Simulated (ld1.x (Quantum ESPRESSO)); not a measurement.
# A TM potential for Pm, from input to tests, part 2 of 2

Do these settings give a usable potential? It is generated, then checked for transferability, scattering, ghosts and hardness.

ld1.x (Quantum ESPRESSO) 7.5; LDA (PW92), scalar-relativistic. The steps go on from the part before.

### 3 Transferability test

Pm.test.in reads:

```
 &input
   title='Pm', zed=61., rel=1, dft='PW', iswitch=2,
   config='[Xe] 4f5 5d0 6s2 6p0'
 /
 &test
   file_pseudo='Pm.UPF', nconf=10,
   configts(1)='4f5 5d0 6s2 6p0',
   configts(2)='4f5 5d0 6s1 6p0',
   configts(3)='4f5 5d0 6s0 6p0',
   configts(4)='4f4 5d0 6s0 6p0',
   configts(5)='4f5 5d0 6s1 6p1',
   configts(6)='4f5 5d0.5 6s1.5 6p0',
   configts(7)='4f3 5d0 6s0 6p0',
   configts(8)='4f5 5d0 6s1.5 6p0',
   configts(9)='4f5 5d0 6s2 6p0', lsdts(9)=1,
   configts(10)='4f5 5d0 6s1 6p0', lsdts(10)=1
 /
```

Started as:

```console
$ ld1.x < Pm.test.in > Pm.test.out
```

Pm.test.out, the pseudopotential blocks, each with the warnings that came before it:

```text
     ---------------------- Testing the pseudopotential ----------------------

     Pm
     scalar relativistic calculation

     atomic number is 61.00   valence charge is  7.00
     dft =PW   lsd =0 sic =0 latt =0  beta=0.20 tr2=1.0E-14
     mesh =1259 r(mesh) = 100.89962 xmin = -7.00 dx = 0.01250

     n l     nl             e AE (Ry)        e PS (Ry)    De AE-PS (Ry)
     4 3     4F   1( 5.00)       -0.17237       -0.17234       -0.00003
     3 2     5D   1( 0.00)       -0.14317       -0.14317        0.00000
     1 0     6S   1( 2.00)       -0.27034       -0.27034        0.00000
     2 1     6P   1( 0.00)       -0.09306       -0.09306       -0.00000

     eps = 6.5E-15  iter = 10

     Etot =  -20027.031675 Ry,  -10013.515838 Ha, -272481.647137 eV
     Etotps =   -27.416693 Ry,     -13.708347 Ha,    -373.023116 eV

     Ekin =     121.737946 Ry,      60.868973 Ha,    1656.329133 eV
     Encl =     -76.779127 Ry,     -38.389563 Ha,   -1044.633236 eV
     Ehrt =      28.011603 Ry,      14.005801 Ha,     381.117272 eV
     Ecxc =      -6.423115 Ry,      -3.211558 Ha,     -87.390932 eV
     Epseu=     -93.964000 Ry,     -46.982000 Ha,   -1278.445353 eV

     ---------------------- End of pseudopotential test ----------------------

     Warning: n=2, l=1 expected 0 nodes, found 1
     ---------------------- Testing the pseudopotential ----------------------

     Pm
     [...]
     n l     nl             e AE (Ry)        e PS (Ry)    De AE-PS (Ry)
     4 3     4F   1( 5.00)       -0.61925       -0.61599       -0.00326
     3 2     5D   1( 0.00)       -0.55056       -0.54477       -0.00579  !
     1 0     6S   1( 1.00)       -0.62951       -0.62489       -0.00462
     2 1     6P   1( 0.00)       -0.39792       -0.50244        0.10452  !

     eps = 3.5E-15  iter = 13

     Etot =  -20026.585585 Ry,  -10013.292792 Ha, -272475.577768 eV
     Etotps =   -26.972090 Ry,     -13.486045 Ha,    -366.973976 eV
     dEtot_ae =       0.446090 Ry
     dEtot_ps =       0.444604 Ry,   Delta E=       0.001487 Ry

     [...]
     ---------------------- End of pseudopotential test ----------------------

     ---------------------- Testing the pseudopotential ----------------------

     Pm
     [...]
     n l     nl             e AE (Ry)        e PS (Ry)    De AE-PS (Ry)
     4 3     4F   1( 5.00)       -1.13763       -1.12124       -0.01639  !
     3 2     5D   1( 0.00)       -1.01088       -0.97376       -0.03712  !
     1 0     6S   1( 0.00)       -0.99959       -0.95667       -0.04291  !
     2 1     6P   1( 0.00)       -0.70479       -0.70479        0.00000

     eps = 4.8E-15  iter = 10

     Etot =  -20025.766883 Ry,  -10012.883442 Ha, -272464.438765 eV
     Etotps =   -26.168345 Ry,     -13.084173 Ha,    -356.038473 eV
     dEtot_ae =       1.264792 Ry
     dEtot_ps =       1.248348 Ry,   Delta E=       0.016444 Ry

     [...]
     ---------------------- End of pseudopotential test ----------------------

     BEWARE! Errors in PS-KS equations
     Warning: n=1, l=0 expected 0 nodes, found 1
     Warning: n=4, l=3 expected 0 nodes, found 1
     ---------------------- Testing the pseudopotential ----------------------

     Pm
     [...]
     n l     nl             e AE (Ry)        e PS (Ry)    De AE-PS (Ry)
     4 3     4F   1( 4.00)       -2.35110       -2.55777        0.20667  !
     3 2     5D   1( 0.00)       -1.79825       -1.77214       -0.02612  !
     1 0     6S   1( 0.00)       -1.59050       -2.01691        0.42641  !
     2 1     6P   1( 0.00)       -1.21348       -1.21348        0.00000

     eps = 7.5E-15  iter =  8

     Etot =  -20024.038961 Ry,  -10012.019481 Ha, -272440.929192 eV
     Etotps =   -24.358013 Ry,     -12.179006 Ha,    -331.407647 eV
     dEtot_ae =       2.992714 Ry
     dEtot_ps =       3.058681 Ry,   Delta E=      -0.065967 Ry

     [...]
     ---------------------- End of pseudopotential test ----------------------

     BEWARE! Errors in PS-KS equations
     Warning: n=3, l=2 expected 0 nodes, found 1
     ---------------------- Testing the pseudopotential ----------------------

     Pm
     [...]
     n l     nl             e AE (Ry)        e PS (Ry)    De AE-PS (Ry)
     4 3     4F   1( 5.00)       -0.26398       -0.61599        0.35201  !
     3 2     5D   1( 0.00)       -0.21452       -0.21452        0.00000
     1 0     6S   1( 1.00)       -0.32331       -0.62489        0.30157  !
     2 1     6P   1( 1.00)       -0.13502       -0.26032        0.12530  !

     eps = 1.4E-15  iter = 73

     Etot =  -20026.849302 Ry,  -10013.424651 Ha, -272479.165823 eV
     Etotps =   -27.232406 Ry,     -13.616203 Ha,    -370.515764 eV
     dEtot_ae =       0.182373 Ry
     dEtot_ps =       0.184287 Ry,   Delta E=      -0.001914 Ry

     [...]
     ---------------------- End of pseudopotential test ----------------------

     BEWARE! Errors in PS-KS equations
     ---------------------- Testing the pseudopotential ----------------------

     Pm
     [...]
     n l     nl             e AE (Ry)        e PS (Ry)    De AE-PS (Ry)
     4 3     4F   1( 5.00)       -0.12825       -0.12344       -0.00481
     3 2     5D   1( 0.50)       -0.11731       -0.11955        0.00224
     1 0     6S   1( 1.50)       -0.25487       -0.25472       -0.00015
     2 1     6P   1( 0.00)       -0.08579       -0.08557       -0.00022

     eps = 2.6E-15  iter = 14

     Etot =  -20026.965414 Ry,  -10013.482707 Ha, -272480.745610 eV
     Etotps =   -27.351044 Ry,     -13.675522 Ha,    -372.129908 eV
     dEtot_ae =       0.066261 Ry
     dEtot_ps =       0.065650 Ry,   Delta E=       0.000612 Ry

     [...]
     ---------------------- End of pseudopotential test ----------------------

     ---------------------- Testing the pseudopotential ----------------------

     Pm
     [...]
     n l     nl             e AE (Ry)        e PS (Ry)    De AE-PS (Ry)
     4 3     4F   1( 3.00)       -3.76526       -4.25448        0.48922  !
     3 2     5D   1( 0.00)       -2.69762       -2.71737        0.01975  !
     1 0     6S   1( 0.00)       -2.25933       -2.25933        0.00000
     2 1     6P   1( 0.00)       -1.80639       -1.80639        0.00000

     eps = 9.5E-15  iter =  9

     Etot =  -20020.992312 Ry,  -10010.496156 Ha, -272399.477414 eV
     Etotps =   -20.967365 Ry,     -10.483682 Ha,    -285.275531 eV
     dEtot_ae =       6.039363 Ry
     dEtot_ps =       6.449329 Ry,   Delta E=      -0.409965 Ry

     [...]
     ---------------------- End of pseudopotential test ----------------------

     BEWARE! Errors in PS-KS equations
     ---------------------- Testing the pseudopotential ----------------------

     Pm
     [...]
     n l     nl             e AE (Ry)        e PS (Ry)    De AE-PS (Ry)
     4 3     4F   1( 5.00)       -0.38535       -0.38413       -0.00123
     3 2     5D   1( 0.00)       -0.33795       -0.33616       -0.00179
     1 0     6S   1( 1.50)       -0.44442       -0.44309       -0.00134
     2 1     6P   1( 0.00)       -0.23944       -0.23944        0.00000

     eps = 3.2E-15  iter =  7

     Etot =  -20026.853606 Ry,  -10013.426803 Ha, -272479.224382 eV
     Etotps =   -27.238831 Ry,     -13.619415 Ha,    -370.603172 eV
     dEtot_ae =       0.178069 Ry
     dEtot_ps =       0.177863 Ry,   Delta E=       0.000207 Ry

     [...]
     ---------------------- End of pseudopotential test ----------------------

     BEWARE! Errors in PS-KS equations
     ---------------------- Testing the pseudopotential ----------------------

     Pm
     [...]
     n l     nl             e AE (Ry)        e PS (Ry)    De AE-PS (Ry)
     4 3     4F   1( 5.00)       -0.24264       -0.24264        0.00000
     3 2     5D   1( 0.00)       -0.15763       -0.15763        0.00000
     1 0     6S   1( 1.00)       -0.27635       -0.27829        0.00193
     2 1     6P   1( 0.00)       -0.09572       -0.09572        0.00000
     4 3     4F   2( 0.00)       -0.01895       -0.01895        0.00000
     3 2     5D   2( 0.00)       -0.11983       -0.11983        0.00000
     1 0     6S   2( 1.00)       -0.26051       -0.24584       -0.01466  !
     2 1     6P   2( 0.00)       -0.08942       -0.08942        0.00000

     eps = 4.4E-25  iter =  4

     Etot =  -20027.314636 Ry,  -10013.657318 Ha, -272485.497015 eV
     Etotps =    -1.737355 Ry,      -0.868677 Ha,     -23.637916 eV
     dEtot_ae =      -0.282961 Ry
     dEtot_ps =      25.679339 Ry,   Delta E=     -25.962299 Ry

     [...]
     ---------------------- End of pseudopotential test ----------------------

     ---------------------- Testing the pseudopotential ----------------------

     Pm
     [...]
     n l     nl             e AE (Ry)        e PS (Ry)    De AE-PS (Ry)
     4 3     4F   1( 5.00)       -0.69202       -0.78712        0.09510  !
     3 2     5D   1( 0.00)       -0.57761       -0.58127        0.00366
     1 0     6S   1( 1.00)       -0.65401       -0.64872       -0.00529  !
     2 1     6P   1( 0.00)       -0.41606       -0.41606        0.00000
     4 3     4F   2( 0.00)       -0.46092       -0.13827       -0.32264  !
     3 2     5D   2( 0.00)       -0.49676       -0.34754       -0.14921  !
     1 0     6S   2( 0.00)       -0.58092       -0.50771       -0.07320  !
     2 1     6P   2( 0.00)       -0.35922       -0.35922        0.00000

     eps = 6.2E-15  iter = 16

     Etot =  -20026.893565 Ry,  -10013.446782 Ha, -272479.768046 eV
     Etotps =   -28.109094 Ry,     -14.054547 Ha,    -382.443704 eV
     dEtot_ae =       0.138111 Ry
     dEtot_ps =      -0.692400 Ry,   Delta E=       0.830511 Ry

     [...]
     ---------------------- End of pseudopotential test ----------------------
```


The tests as a table, with energies relative to 4f5 5d0 6s2 6p0. Spin-polarised rows fill open shells by Hund's rule and count from the unpolarised reference. A star marks tests that logged a warning.

```tsv
valence configuration	charge	ΔE all-electron (eV)	error AE − PS (meV)
4f5 5d0 6s1 6p0 *	+1	6.069	+20
4f5 5d0 6s0 6p0	+2	17.208	+224
4f3 5d0 6s0 6p0	+4	82.170	-5578
4f5 5d0 6s1 6p0 (spin-polarised)	+1	1.879	+11300
```

### 4 Scattering by logarithmic derivatives

Taken from the files of the generation run. The phase is arctan(r·u′/u) with u = r·R, unwrapped, with energies in Ry. A pole is an energy at which the radial function vanishes at the test radius. The pseudo phase is shifted by a multiple of π to meet the all-electron one at the reference energy. Levels narrower than the energy grid can be missing from the poles. The last column is the largest difference on the grid between −1 and +1 Ry.

| channel | radius (bohr) | reference (Ry) | poles AE | poles PS | window around the reference with phases within 0.05 rad (Ry) | largest difference near zero (rad) |
| --- | --- | --- | --- | --- | --- | --- |
| s | 4.35 | -0.27 | 0.35, 3.52 | 0.34, 2.48 | below 1.0 | 0.031 |
| p | 4.35 | -0.09 | -1.66, 0.97, 4.35 | -0.27, 0.99, 3.70 | -0.2 to 1.8 | 3.128 |
| d | 4.35 | -0.14 | 0.05, 2.20 | 0.05, 2.17, 4.72 | below 0.9 | 0.054 |
| f | 4.35 | -0.17 | -0.17, 1.57, 4.14 | -0.17, 1.64, 4.58 | below 0.6 | 0.064 |

Phases (rad) along the scan:

| E (Ry) | p AE | p PS | d AE | d PS |
| --- | --- | --- | --- | --- |
| -2.00 | 1.386 | 1.394 | 1.404 | 1.404 |
| -1.52 | -1.755 | 1.362 | 1.378 | 1.378 |
| -1.04 | -1.824 | 1.306 | 1.331 | 1.331 |
| -0.56 | -1.955 | 1.169 | 1.201 | 1.201 |
| -0.08 | -2.693 | -2.693 | -1.290 | -1.290 |
| 0.40 | -4.441 | -4.425 | -1.837 | -1.834 |
| 0.88 | -4.688 | -4.682 | -2.786 | -2.732 |
| 1.36 | -4.798 | -4.801 | -4.430 | -4.422 |
| 1.84 | -4.931 | -4.985 | -4.642 | -4.643 |
| 2.32 | -5.486 | -6.768 | -4.731 | -4.741 |
| 2.80 | -7.453 | -7.679 | -4.807 | -4.845 |
| 3.28 | -7.715 | -7.801 | -4.938 | -5.324 |
| 3.76 | -7.798 | -7.861 | -5.757 | -7.614 |
| 4.24 | -7.845 | -7.913 | -7.554 | -7.789 |
| 4.72 | -7.883 | -7.984 | -7.739 | -7.854 |

### 5 Plane-wave convergence, by spherical Bessel functions

This step uses the generator's waves and projectors in a separate script. Basis: spherical Bessel functions vanishing at 20 bohr, q² up to the cutoff; potential fixed at the reference.

All-electron valence levels (Ry): 6s -0.2703, 6p -0.0931, 5d -0.1432, 4f -0.1724. The lowest levels of each channel (Ry) by cutoff; the last column sums, over occupied levels, occupation times the distance from the level at 400 Ry. A positive value at high cutoff is not a bound level.

| cutoff (Ry) | s #1 | s #2 | p #1 | p #2 | d #1 | f #1 | Σ f·Δε (mRy) |
| --- | --- | --- | --- | --- | --- | --- | --- |
| 8 | -1.9362 | -0.2700 | -0.0979 | -0.0927 | -0.1339 | 0.0929 | 1326.8 |
| 25 | -2.1096 | -0.2703 | -0.2795 | -0.0930 | -0.1432 | 0.0929 | 1326.0 |
| 50 | -2.1101 | -0.2703 | -0.2796 | -0.0930 | -0.1432 | 0.0929 | 1326.0 |
| 100 | -2.1101 | -0.2703 | -0.2796 | -0.0930 | -0.1432 | 0.0928 | 1325.7 |
| 180 | -2.1101 | -0.2703 | -0.2796 | -0.0930 | -0.1432 | -0.1415 | 154.1 |
| 230 | -2.1101 | -0.2703 | -0.2796 | -0.0930 | -0.1432 | -0.1714 | 4.6 |
| 400 | -2.1101 | -0.2703 | -0.2796 | -0.0930 | -0.1432 | -0.1723 | 0.0 |

The sum stays within 10 mRy from 230 Ry and within 1 mRy only somewhere over 300 Ry. The sum leaves out empty levels, which can need more. Ghost test: ghost states, bound below the all-electron valence or empty levels of the same l: s at -28.7 eV, p at -3.8 eV.

### 6 Results

What follows sums up all 2 parts.

| quantity | value |
| --- | --- |
| cutoffs for 10 and 1 mRy, occupied levels | 230 Ry and over 300 Ry |
| bound ghosts | s at -28.71 eV, p at -3.80 eV |
| largest test error (AE − PS), unpolarised tests | -5578 meV, for 4f3 5d0 6s0 6p0 (5 tests unsolved) |
| largest phase difference near zero energy, channels read | 3.128 rad |

**Reading.** A bound ghost (s, p) makes it unfit for use: electrons can fall into a state that the atom doesn't have. Of the tests 5 gave no usable energy difference, which is a warning in itself. It counts as very hard, with 230 Ry needed at the looser tolerance. The tighter tolerance needs over 300 Ry, and converged work needs a cutoff nearer that. The slowest occupied level is 4f: taken alone it needs 230 Ry to come within 1 mRy, against 8 Ry for 6s. Of the channels read, p scatters worst near zero energy, by up to 3.13 rad. A step near π is an extra or missing state, not a misfit of shape. The pseudo curves have a pole with no partner nearby in the atom's: p at -0.27 Ry.

Time and hardware: the run behind this took 2.4 s (wall time) on one thread of Arm Neoverse V2. The machine was shared with other jobs, which can slow a run.
